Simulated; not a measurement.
# Zn4C3: from a guess to a relaxed structure

The task: take a trial cell of Zn4C3 to zero force and stress, then test the end with a random kick.

Computed with an electronic-structure code (DFT PBE, scalar-relativistic, plane waves, PAW, unless a step's input says otherwise).

## 1. Starting point

Symmetry: Pm-3m, No. 221, cubic system. The conventional cell has a = 4.581 Å, b = 4.581 Å, c = 4.581 Å, α = 90.00°, β = 90.00°, γ = 90.00°. Around Zn (site symmetry m-3m) lie 6 C at 2.29 Å. Around Zn (site symmetry 4/mmm) lie 4 C at 2.29 Å. Around C (site symmetry 4/mmm) lie 6 Zn at 2.29 Å.

As a file:

```xyz
7
Lattice="4.5812 0.0000 0.0000 0.0000 4.5812 0.0000 0.0000 0.0000 4.5812" Properties=species:S:1:pos:R:3 pbc="T T T"
Zn    2.2906    2.2906    2.2906
Zn    2.2906    0.0000    0.0000
Zn    0.0000    2.2906    0.0000
Zn    0.0000    0.0000    2.2906
C     0.0000    2.2906    2.2906
C     2.2906    0.0000    2.2906
C     2.2906    2.2906    0.0000
```

Recipe of the guess: random cell by space group and Wyckoff sites (Pm-3m, No. 221). Lengths come from tabulated atomic sizes and are only a guess.

## 2. Probe: one point on a coarse mesh

The input, input.yaml:

```yaml
crystal:
  lattice:
    - [4.58116297, 0.0, 0.0]
    - [0.0, 4.58116297, 0.0]
    - [0.0, 0.0, 4.58116297]
  atoms:
    - { symbol: Zn, position: [0.5, 0.5, 0.5] }
    - { symbol: Zn, position: [0.5, 0.0, 0.0] }
    - { symbol: Zn, position: [0.0, 0.5, 0.0] }
    - { symbol: Zn, position: [0.0, 0.0, 0.5] }
    - { symbol: C, position: [0.0, 0.5, 0.5] }
    - { symbol: C, position: [0.5, 0.0, 0.5] }
    - { symbol: C, position: [0.5, 0.5, 0.0] }
basis:
  ecutwfc: 420
kpoints:
  mp_grid: { grid: [4, 4, 4] }
hamiltonian:
  xc: pbe
scf:
  occupations: { method: gaussian, width: 0.1 }
  lower_state_search: "off"
output:
  forces: true
  stress: true
  eigenvalues: true
```

Launch:

```
dft run input.yaml --threads 1 --pin off --max-ram 2048MiB --backend cpu --events-out ev --progress --plain --runs-dir out
```

What it wrote (excerpt; [...] marks lines left out):

```text
[...]
SCF converged after 8 iterations
Free energy (F): -14018.959310 eV
[...]
E sigma→0 (E₀):  -14018.948204 eV
Entropy (-TS):   -0.022211 eV (-3.173 meV/atom)
Fermi energy:    8.205096 eV
[...]
--- Forces (eV/Å), atoms counted from 1 ---
  atom   1  Zn     0.00000000    -0.00000000     0.00000000
  atom   2  Zn     0.00000000    -0.00000000     0.00000000
  atom   3  Zn     0.00000000     0.00000000     0.00000000
  atom   4  Zn     0.00000000    -0.00000000     0.00000000
  atom   5  C      0.00000000    -0.00000000    -0.00000000
  atom   6  C      0.00000000    -0.00000000    -0.00000000
  atom   7  C      0.00000000    -0.00000000     0.00000000
[...]
--- Stress (GPa, compression-positive) ---
      -14.331662      -0.000000       0.000000
       -0.000000     -14.331662       0.000000
        0.000000       0.000000     -14.331662
  P = ⅓ Tr σ = -14.3317 GPa (-143.317 kbar)
--- Band table (eV; the first three rows and the last of 10) ---
[...]
```

It took 3.2 s on 1 thread of Arm Neoverse V1, shared host; peak memory 0.33 GiB.

The probe gives pressure -14.3 GPa, largest force 0.00 eV/Å, gap on this mesh none (metal). A cheap, loose relaxation comes first.

## 3. Coarse relaxation

Edit input.yaml of step 2 so:

```diff
@@ -26 +26,6 @@
   eigenvalues: true
+relax:
+  adjacent_minimum: "off"
+  f_tol: 0.04
+  max_steps: 70
+  cell: { stress_tol: 0.4 }
```

Launch:

```
dft run input.yaml --threads 1 --pin off --max-ram 2048MiB --backend cpu --events-out ev --progress --plain --runs-dir out
```

What it wrote:

```text
Warning: RAYON_NUM_THREADS=1 ignored (pool sized by the plan → 1); use --threads N
Engine: dft, aarch64-unknown-linux-gnu
Pseudopotentials: kind: paw
Pseudopotential: Zn, paw, valence charge 12, recommended cutoff 420 eV (normal), Zn.paw
Pseudopotential: C, paw, valence charge 4, recommended cutoff 420 eV (normal), C.paw
Functional definition: PBE
  parameter kappa = 0.804
  parameter beta = 0.06672455060314922
  exchange = pbe_x(kappa = kappa, mu = beta*pi^2/3)
  correlation = pbe_c(beta = beta)
Crystal: 7 atoms, lattice volume = 96.145 Å³
Basis set: ecut = 420 eV, 1863 PW (Γ), exchange–correlation on 64×64×64 points (8 copies of the dense FFT grid, shifted against one another)
Bands: 37, of which v1, the nominal top of the filled ones, is band 30 counted from 1 (29 counted from 0)
Symmetry: 48 space group operations
Space group: Pm-3m (ITA 221), of the structure as read, at distance tolerance 4.6e-5 Å
k-points: 10 of 64
Non-local potential: Zn, projectors of the file, l = 0: 2, l = 1: 2, l = 2: 3, l = 3: 1
Non-local potential: C, projectors of the file, l = 0: 2, l = 1: 2, l = 2: 1
PAW form: soft (Blöchl's): semilocal exchange-correlation on the pseudo side does not see the compensation charge
PAW one-centre angular grid: Zn, 590 points (default); XC on 64 Gauss nodes
PAW one-centre angular grid: C, 110 points (default); XC on 64 Gauss nodes
Initial density: superposition of atomic densities (neutral atoms: chi_scale 0, normalization atom), corrected by the library's trained network
Initial wavefunctions: pseudopotential atomic-orbital guess
Functional: x = pbe(κ = 0.804, μ = 0.2195149727645171), c = pbe(β = 0.06672455060314922)
SCF iter   1: F=—  HF=-14018.964008 eV  |F-HF|=—  |Δ(HF+E_count)|=         —  Δρ=5.63e-3  dr2=2.82e-2  ethr=1.77e-3  ⟨swp⟩=6.6  Hψ=1424  notcnv=0
preconditioner: auto → Resta (q_TF=auto, 2.522 Å⁻¹)  ε∞=11.2  [insulator: Δε(μ)=0.165 eV  Ē_g=9.170 eV  σ=0.100 eV  W_gap=0.72  n_scr=26 (ndim 8)  ℏωp=29.3 eV  f_vac=0.000  D(μ)=4.42/eV (n_scr^D=32)  ε∞_Penn≈11.2]
SCF iter   2: F=—  HF=-14018.960895 eV  |F-HF|=—  |Δ(HF+E_count)|=   3.11e-3  Δρ=2.48e-3  dr2=5.75e-3  ethr=4.71e-5  ⟨swp⟩=2.9  Hψ=769  notcnv=0
SCF iter   3: F=—  HF=-14018.959700 eV  |F-HF|=—  |Δ(HF+E_count)|=   1.19e-3  Δρ=1.26e-3  dr2=1.70e-3  ethr=9.58e-6  ⟨swp⟩=2.0  Hψ=622  notcnv=0
SCF iter   4: F=—  HF=-14018.959240 eV  |F-HF|=—  |Δ(HF+E_count)|=   4.60e-4  Δρ=3.86e-4  dr2=2.89e-4  ethr=2.83e-6  ⟨swp⟩=2.1  Hψ=571  notcnv=0
SCF iter   5: F=—  HF=-14018.959216 eV  |F-HF|=—  |Δ(HF+E_count)|=   2.39e-5  Δρ=1.21e-4  dr2=2.65e-5  ethr=4.82e-7  ⟨swp⟩=2.8  Hψ=639  notcnv=0
SCF iter   6: F=—  HF=-14018.959309 eV  |F-HF|=—  |Δ(HF+E_count)|=   9.31e-5  Δρ=3.65e-5  dr2=1.34e-6  ethr=4.41e-8  ⟨swp⟩=2.3  Hψ=555  notcnv=0
SCF iter   7: F=—  HF=-14018.959310 eV  |F-HF|=—  |Δ(HF+E_count)|=   4.63e-7  Δρ=3.94e-5  dr2=8.03e-7  ethr=2.23e-9  ⟨swp⟩=2.0  Hψ=649  notcnv=0
SCF iter   8: F=-14018.959310 eV  HF=-14018.959310 eV  |F-HF|=5.17e-9  |Δ(HF+E_count)|=   3.72e-7  Δρ=5.98e-6  dr2=3.59e-8  ethr=1.67e-10  ⟨swp⟩=6.8  Hψ=1871  notcnv=0
SCF 1 converged in 8 iterations: F = -14018.959310 eV  dr2 = 3.59e-8
relax step   1: F+E_penalty+E_count = -14018.95930959 eV  Δ(F+E_penalty+E_count) = +0.000e0 eV  max|allowed force component| = 1.574e-29 eV/Å  Δτ_max = 0.0000 Å  P = -14.332 GPa  Ω = 96.145 Å³  (8 SCF iters, dr2 threshold 1.00e-7 eV, accepted)
Crystal: 7 atoms, lattice volume = 84.860 Å³
Basis set: ecut = 420 eV, 1647 PW (Γ), exchange–correlation on 64×64×64 points (8 copies of the dense FFT grid, shifted against one another)
Initial density: handed on by an earlier stage of this run
Initial wavefunctions: those handed on with the density
iter 1 solved again at ethr=6.26e-4 eV; its pass at ethr=3.10e-3 eV (dr2=3.76e-1 eV) is discarded
SCF iter   1: F=—  HF=-14019.791479 eV  |F-HF|=—  |Δ(HF+E_count)|=         —  Δρ=1.90e-2  dr2=3.78e-1  ethr=6.26e-4  ⟨swp⟩=1.0  Hψ=1930  notcnv=0
preconditioner: auto → Resta (q_TF=auto, 2.575 Å⁻¹)  ε∞=11.3  [insulator: Δε(μ)=0.287 eV  Ē_g=9.706 eV  σ=0.100 eV  W_gap=0.68  n_scr=26 (ndim 8)  ℏωp=31.2 eV  f_vac=0.000  D(μ)=2.96/eV (n_scr^D=26)  ε∞_Penn≈11.3]
SCF iter   2: F=—  HF=-14019.713196 eV  |F-HF|=—  |Δ(HF+E_count)|=   7.83e-2  Δρ=7.08e-3  dr2=7.26e-2  ethr=6.26e-4  ⟨swp⟩=2.6  Hψ=625  notcnv=0
SCF iter   3: F=—  HF=-14019.692507 eV  |F-HF|=—  |Δ(HF+E_count)|=   2.07e-2  Δρ=3.78e-3  dr2=1.05e-2  ethr=1.21e-4  ⟨swp⟩=2.7  Hψ=748  notcnv=0
SCF iter   4: F=—  HF=-14019.689123 eV  |F-HF|=—  |Δ(HF+E_count)|=   3.38e-3  Δρ=9.76e-4  dr2=8.74e-4  ethr=1.75e-5  ⟨swp⟩=2.0  Hψ=633  notcnv=0
SCF iter   5: F=—  HF=-14019.689031 eV  |F-HF|=—  |Δ(HF+E_count)|=   9.24e-5  Δρ=3.31e-4  dr2=1.19e-4  ethr=1.46e-6  ⟨swp⟩=2.1  Hψ=627  notcnv=0
SCF iter   6: F=—  HF=-14019.689149 eV  |F-HF|=—  |Δ(HF+E_count)|=   1.18e-4  Δρ=2.94e-4  dr2=4.61e-5  ethr=1.99e-7  ⟨swp⟩=2.0  Hψ=628  notcnv=0
SCF iter   7: F=—  HF=-14019.689122 eV  |F-HF|=—  |Δ(HF+E_count)|=   2.64e-5  Δρ=6.67e-5  dr2=2.40e-6  ethr=7.68e-8  ⟨swp⟩=2.0  Hψ=610  notcnv=0
SCF iter   8: F=-14019.689124 eV  HF=-14019.689124 eV  |F-HF|=1.85e-7  |Δ(HF+E_count)|=   1.89e-6  Δρ=1.85e-5  dr2=5.09e-7  ethr=1.17e-9  ⟨swp⟩=8.9  Hψ=1754  notcnv=0
SCF 2 converged in 8 iterations: F = -14019.689124 eV  dr2 = 5.09e-7
relax step   2: F+E_penalty+E_count = -14019.68912409 eV  Δ(F+E_penalty+E_count) = -7.298e-1 eV  max|allowed force component| = 1.028e-29 eV/Å  Δτ_max = 0.0000 Å  P = -4.646 GPa  Ω = 84.860 Å³  energy of the carried Pulay correction = +1.517e-2 eV  (8 SCF iters, dr2 threshold 7.00e-7 eV, accepted)
Crystal: 7 atoms, lattice volume = 80.343 Å³
Basis set: ecut = 420 eV, 1551 PW (Γ), exchange–correlation on 64×64×64 points (8 copies of the dense FFT grid, shifted against one another)
iter 1 solved again at ethr=1.51e-4 eV; its pass at ethr=3.10e-3 eV (dr2=9.05e-2 eV) is discarded
SCF iter   1: F=—  HF=-14019.763247 eV  |F-HF|=—  |Δ(HF+E_count)|=         —  Δρ=9.86e-3  dr2=9.07e-2  ethr=1.51e-4  ⟨swp⟩=1.0  Hψ=1946  notcnv=0
preconditioner: auto → Resta (q_TF=auto, 2.599 Å⁻¹)  ε∞=11.1  [insulator: Δε(μ)=0.320 eV  Ē_g=10.114 eV  σ=0.100 eV  W_gap=0.66  n_scr=26 (ndim 8)  ℏωp=32.1 eV  f_vac=0.000  D(μ)=2.81/eV (n_scr^D=18)  ε∞_Penn≈11.1]
SCF iter   2: F=—  HF=-14019.744012 eV  |F-HF|=—  |Δ(HF+E_count)|=   1.92e-2  Δρ=3.62e-3  dr2=1.68e-2  ethr=1.51e-4  ⟨swp⟩=2.9  Hψ=685  notcnv=0
SCF iter   3: F=—  HF=-14019.738936 eV  |F-HF|=—  |Δ(HF+E_count)|=   5.08e-3  Δρ=1.87e-3  dr2=2.40e-3  ethr=2.80e-5  ⟨swp⟩=2.3  Hψ=666  notcnv=0
SCF iter   4: F=—  HF=-14019.738157 eV  |F-HF|=—  |Δ(HF+E_count)|=   7.80e-4  Δρ=4.63e-4  dr2=1.57e-4  ethr=3.99e-6  ⟨swp⟩=2.0  Hψ=637  notcnv=0
SCF iter   5: F=—  HF=-14019.738304 eV  |F-HF|=—  |Δ(HF+E_count)|=   1.47e-4  Δρ=1.36e-4  dr2=2.03e-5  ethr=2.61e-7  ⟨swp⟩=2.2  Hψ=700  notcnv=0
SCF iter   6: F=—  HF=-14019.738302 eV  |F-HF|=—  |Δ(HF+E_count)|=   1.76e-6  Δρ=1.32e-4  dr2=8.59e-6  ethr=3.38e-8  ⟨swp⟩=2.0  Hψ=637  notcnv=0
SCF iter   7: F=-14019.738297 eV  HF=-14019.738297 eV  |F-HF|=8.43e-9  |Δ(HF+E_count)|=   4.68e-6  Δρ=2.74e-5  dr2=6.53e-7  ethr=1.17e-9  ⟨swp⟩=5.8  Hψ=1970  notcnv=0
SCF 3 converged in 7 iterations: F = -14019.738297 eV  dr2 = 6.53e-7
relax step   3: F+E_penalty+E_count = -14019.73829723 eV  Δ(F+E_penalty+E_count) = -4.917e-2 eV  max|allowed force component| = 8.922e-30 eV/Å  Δτ_max = 0.0000 Å  P = +1.969 GPa  Ω = 80.343 Å³  energy of the carried Pulay correction = +2.179e-2 eV  (7 SCF iters, dr2 threshold 7.00e-7 eV, accepted)
Crystal: 7 atoms, lattice volume = 81.637 Å³
Basis set: ecut = 420 eV, 1575 PW (Γ), exchange–correlation on 64×64×64 points (8 copies of the dense FFT grid, shifted against one another)
iter 1 solved again at ethr=1.42e-5 eV; its pass at ethr=3.10e-3 eV (dr2=8.53e-3 eV) is discarded
SCF iter   1: F=—  HF=-14019.745886 eV  |F-HF|=—  |Δ(HF+E_count)|=         —  Δρ=3.00e-3  dr2=8.78e-3  ethr=1.42e-5  ⟨swp⟩=1.2  Hψ=1632  notcnv=0
preconditioner: auto → Resta (q_TF=auto, 2.592 Å⁻¹)  ε∞=10.9  [insulator: Δε(μ)=0.286 eV  Ē_g=10.140 eV  σ=0.100 eV  W_gap=0.67  n_scr=26 (ndim 8)  ℏωp=31.8 eV  f_vac=0.000  D(μ)=2.98/eV (n_scr^D=26)  ε∞_Penn≈10.9]
SCF iter   2: F=—  HF=-14019.744037 eV  |F-HF|=—  |Δ(HF+E_count)|=   1.85e-3  Δρ=1.10e-3  dr2=1.60e-3  ethr=1.42e-5  ⟨swp⟩=2.7  Hψ=653  notcnv=0
SCF iter   3: F=—  HF=-14019.743555 eV  |F-HF|=—  |Δ(HF+E_count)|=   4.81e-4  Δρ=5.51e-4  dr2=2.16e-4  ethr=2.66e-6  ⟨swp⟩=2.3  Hψ=668  notcnv=0
SCF iter   4: F=—  HF=-14019.743625 eV  |F-HF|=—  |Δ(HF+E_count)|=   6.99e-5  Δρ=1.36e-4  dr2=1.21e-5  ethr=3.59e-7  ⟨swp⟩=2.0  Hψ=638  notcnv=0
SCF iter   5: F=—  HF=-14019.743627 eV  |F-HF|=—  |Δ(HF+E_count)|=   1.83e-6  Δρ=3.37e-5  dr2=1.35e-6  ethr=2.02e-8  ⟨swp⟩=2.0  Hψ=627  notcnv=0
SCF iter   6: F=—  HF=-14019.743627 eV  |F-HF|=—  |Δ(HF+E_count)|=   1.45e-7  Δρ=3.42e-5  dr2=5.97e-7  ethr=1.17e-9  ⟨swp⟩=6.4  Hψ=1765  notcnv=0
SCF iter   7: F=-14019.743627 eV  HF=-14019.743627 eV  |F-HF|=1.42e-8  |Δ(HF+E_count)|=   3.13e-7  Δρ=7.06e-6  dr2=6.21e-8  ethr=9.95e-10  ⟨swp⟩=5.5  Hψ=1619  notcnv=0
SCF 4 converged in 7 iterations: F = -14019.743627 eV  dr2 = 6.21e-8
relax step   4: F+E_penalty+E_count = -14019.74362659 eV  Δ(F+E_penalty+E_count) = -5.329e-3 eV  max|allowed force component| = 4.630e-30 eV/Å  Δτ_max = 0.0000 Å  P = -0.139 GPa  Ω = 81.637 Å³  energy of the carried Pulay correction = +1.986e-2 eV  (7 SCF iters, dr2 threshold 7.00e-7 eV, accepted)
Basis set: ecut = 420 eV, 1575 PW (Γ), exchange–correlation on 60×60×60 points (8 copies of the dense FFT grid, shifted against one another)
Initial wavefunctions: pseudopotential atomic-orbital guess (no wavefunctions were taken with the density)
iter 1 solved again at ethr=5.88e-8 eV; its pass at ethr=3.10e-3 eV (dr2=3.53e-5 eV) is discarded
SCF iter   1: F=—  HF=-14019.729036 eV  |F-HF|=—  |Δ(HF+E_count)|=         —  Δρ=4.16e-4  dr2=3.24e-5  ethr=5.88e-8  ⟨swp⟩=3.1  Hψ=2527  notcnv=0
preconditioner: auto → Resta (q_TF=auto, 2.592 Å⁻¹)  ε∞=10.9  [insulator: Δε(μ)=0.291 eV  Ē_g=10.111 eV  σ=0.100 eV  W_gap=0.67  n_scr=26 (ndim 8)  ℏωp=31.8 eV  f_vac=0.000  D(μ)=2.92/eV (n_scr^D=26)  ε∞_Penn≈10.9]
SCF iter   2: F=—  HF=-14019.729059 eV  |F-HF|=—  |Δ(HF+E_count)|=   2.30e-5  Δρ=4.35e-4  dr2=6.74e-5  ethr=5.39e-8  ⟨swp⟩=2.0  Hψ=655  notcnv=0
SCF iter   3: F=—  HF=-14019.728966 eV  |F-HF|=—  |Δ(HF+E_count)|=   9.34e-5  Δρ=1.07e-4  dr2=3.85e-6  ethr=5.39e-8  ⟨swp⟩=2.0  Hψ=570  notcnv=0
SCF iter   4: F=—  HF=-14019.728961 eV  |F-HF|=—  |Δ(HF+E_count)|=   4.94e-6  Δρ=1.39e-5  dr2=9.67e-8  ethr=6.42e-9  ⟨swp⟩=2.2  Hψ=669  notcnv=0
SCF iter   5: F=—  HF=-14019.728961 eV  |F-HF|=—  |Δ(HF+E_count)|=   3.78e-7  Δρ=9.73e-6  dr2=4.33e-8  ethr=1.61e-10  ⟨swp⟩=2.0  Hψ=649  notcnv=0
SCF iter   6: F=-14019.728961 eV  HF=-14019.728961 eV  |F-HF|=1.73e-9  |Δ(HF+E_count)|=   1.59e-8  Δρ=3.05e-6  dr2=2.95e-9  ethr=7.47e-12  ⟨swp⟩=3.2  Hψ=1691  notcnv=0
SCF 5 converged in 6 iterations: F = -14019.728961 eV  dr2 = 2.95e-9
relax step   5: F+E_penalty+E_count = -14019.72896095 eV  Δ(F+E_penalty+E_count) = +1.467e-2 eV  max|allowed force component| = 1.677e-29 eV/Å  Δτ_max = 0.0000 Å  P = -0.226 GPa  Ω = 81.637 Å³  stress off target by 2.26e-1 GPa  SCF on the basis re-selected at this cell (its energy is not comparable with the rows above)  (6 SCF iters)
basis re-selected at this cell: Δ(F+E_penalty+E_count) = +1.467e-2 eV, ΔP = -0.087 GPa vs the last step (what re-selecting the basis moved, of the pressure what is left beyond the Pulay correction that the steps carried, after the strain that the cell walked since its last selection, with what the two solves' SCF thresholds leave and, on support functions, any second-order correction that the steps lacked; it is no measure of the basis error at this ecutwfc). The dense FFT grid was sized anew with the basis: this SCF ran on 30×30×30 points, the steps before it on 32×32×32, so part of this shift can come from that change (see relax.cell in the input reference). This SCF's stress stands 2.26e-1 GPa from its target on what of the cell is left free (relax.cell.stress_tol is 4.00e-1 GPa) and its largest allowed force component is 1.68e-29 eV/Å (relax.f_tol is 4.00e-2 eV/Å): within both
SCF converged after 6 iterations
Free energy (F): -14019.728961 eV
Harris-Foulkes:  -14019.728961 eV  (|F-HF|=1.73e-9)
Internal energy: -14019.714385 eV  (E = F + TS)
E sigma→0 (E₀):  -14019.721673 eV
Entropy (-TS):   -0.014576 eV (-2.082 meV/atom)
Fermi energy:    10.597616 eV
--- Per-component energies (eV) ---
  E_band       = 230.518578
  E_kinetic    = 774.384421
  E_local      = -6521.305625  (includes V_loc(G=0)·N_el)
  E_nonlocal   = 2525.961436
  E_hartree    = 2708.990595
  E_xc         = -691.273241
  E_vxc        = -384.500650  (∫ρ·V_xc dr)
  E_paw        = -7593.699746  (= ΣΔE_a)
  E_vpaw       = -1582.000033  (= ΣTr[D̂ρ^β])
  E_aug_tail   = -0.001289  (compensation charges beyond the density's cutoff)
  E_ewald      = -5222.770936
  E_smearing   = -0.014576  (= −TS)
  E_closure    = -0.000000  (closes the sum)
  Σ components = -14019.728961   (vs F -14019.728961, Δ=0.00e0)
--- Forces (eV/Å), atoms counted from 1 ---
  atom   1  Zn    -0.00000000    -0.00000000    -0.00000000
  atom   2  Zn    -0.00000000    -0.00000000     0.00000000
  atom   3  Zn    -0.00000000     0.00000000     0.00000000
  atom   4  Zn    -0.00000000    -0.00000000     0.00000000
  atom   5  C     -0.00000000     0.00000000     0.00000000
  atom   6  C      0.00000000    -0.00000000    -0.00000000
  atom   7  C      0.00000000     0.00000000     0.00000000
  max |Σ_I F_I| component: 1.51e-29 eV/Å
--- Stress (GPa, compression-positive) ---
       -0.226020       0.000000       0.000000
        0.000000      -0.226020       0.000000
        0.000000       0.000000      -0.226020
  P = ⅓ Tr σ = -0.2260 GPa (-2.260 kbar)
--- Band table (eV; the first three rows and the last of 10) ---
  k-point 0: bands = ["-3.2917", "-0.4980", "-0.4980", "2.7068", "2.8295", "2.8295", "2.8295", "3.2103", "3.2103", "3.2103", "3.3199", "3.3199", "3.5120", "3.5310", "3.5310", "3.5890", "3.5890", "3.5890", "3.7619", "3.7619", "3.7619", "5.1922", "5.1922", "5.1922", "5.6210", "5.6210", "8.7741", "8.7741", "8.7741", "9.2568", "10.2498", "10.2498", "10.2498", "13.9555", "13.9555", "15.2131", "17.1932"]
  k-point 1: bands = ["-2.9113", "-0.7409", "-0.3000", "2.8105", "2.8642", "2.8642", "2.8795", "3.0955", "3.1612", "3.2478", "3.2478", "3.2478", "3.2905", "3.3585", "3.3672", "3.3672", "3.5026", "3.5855", "3.5855", "3.5891", "3.5920", "3.7618", "5.4859", "5.8430", "5.8430", "7.0366", "8.2568", "8.5194", "8.5194", "9.2974", "10.1240", "10.1240", "10.7563", "14.0313", "15.7128", "16.1811", "16.3406"]
  k-point 2: bands = ["-2.1877", "-1.4138", "-0.0605", "2.7129", "2.9328", "2.9382", "2.9550", "2.9550", "2.9597", "2.9623", "3.0791", "3.1070", "3.1070", "3.3379", "3.3433", "3.3433", "3.3818", "3.4199", "3.4199", "3.4703", "3.5892", "3.7617", "5.3643", "6.7419", "6.7419", "7.5065", "7.7841", "7.7841", "7.9358", "8.5789", "10.1804", "10.1804", "12.5786", "13.5463", "15.7623", "15.7623", "17.6076"]
  k-point 9: bands = ["-0.1177", "-0.1177", "-0.1177", "1.8015", "2.0587", "2.0587", "2.0587", "2.7005", "2.7005", "2.7005", "2.7945", "2.7945", "3.0630", "3.0630", "3.0630", "3.5104", "3.5104", "3.5104", "3.6170", "3.6170", "3.6345", "3.6345", "3.6345", "5.1899", "5.7461", "5.7461", "5.7461", "8.0502", "12.3310", "12.3310", "12.3310", "12.3455", "12.3455", "17.6640", "17.6640", "17.6640", "18.3326"]
--- Relaxed structure (4 steps of the walk, 4 accepted, 1 SCFs on fresh bases) ---
  F+E_penalty+E_count = -14019.72896095 eV   max|allowed force component| = 1.677e-29 eV/Å   (the final SCF, on the basis selected at the relaxed cell)
  cell:  # Å, volume = 81.6366 Å³
    - [4.338053777156597, -2.246918268451775e-34, -2.0543252740130515e-33]
    - [8.024708101613483e-34, 4.338053777156597, -2.5679065925163143e-34]
    - [0.0, -3.851859888774472e-34, 4.338053777156597]
  atoms:
    - { symbol: Zn, position: [0.5, 0.5, 0.5] }
    - { symbol: Zn, position: [0.5, 3.9178085514748884e-36, 2.5805924590164003e-37] }
    - { symbol: Zn, position: [-1.0165970293270095e-36, 0.5, -7.037979433618841e-38] }
    - { symbol: Zn, position: [-1.0165970293284048e-36, -4.066388117442777e-37, 0.5] }
    - { symbol: C, position: [4.066388117589619e-37, 0.5, 0.5] }
    - { symbol: C, position: [0.5, -7.819977147730546e-38, 0.5] }
    - { symbol: C, position: [0.5, 0.5, 3.909988574002653e-38] }
```

It took 14 s on 1 thread of Arm Neoverse V1, shared host; peak memory 0.35 GiB.

Step by step:

| step | E - E(step 1) (eV/cell) | largest force component (eV/Å) | pressure (GPa) | volume (Å³) |
| --- | --- | --- | --- | --- |
| 1 | 0.0000 | 0.0000 | -14.33 | 96.15 |
| 2 | -0.7298 | 0.0000 | -4.65 | 84.86 |
| 3 | -0.7790 | 0.0000 | 1.97 | 80.34 |
| 4 | -0.7843 | 0.0000 | -0.14 | 81.64 |
| 5 | -0.7697 | 0.0000 | -0.23 | 81.64 |

Step 1 is the start. Step 5 repeats the geometry before it on a plane-wave basis chosen anew for that cell, so its energy need not be comparable with the rows above.

|  | before | after | change |
| --- | --- | --- | --- |
| a (Å) | 4.581 | 4.338 | -5.3 % |
| b (Å) | 4.581 | 4.338 | -5.3 % |
| c (Å) | 4.581 | 4.338 | -5.3 % |
| volume (Å³/atom) | 13.74 | 11.66 | -15.1 % |
| shortest distance (Å) | 2.291 | 2.169 | -5.3 % |
| space group (0.01 Å) | Pm-3m | Pm-3m | same |

The run keeps the 48 symmetry operations of the start, so it could not have lowered the symmetry.

(Continued in part 2 of 3.)
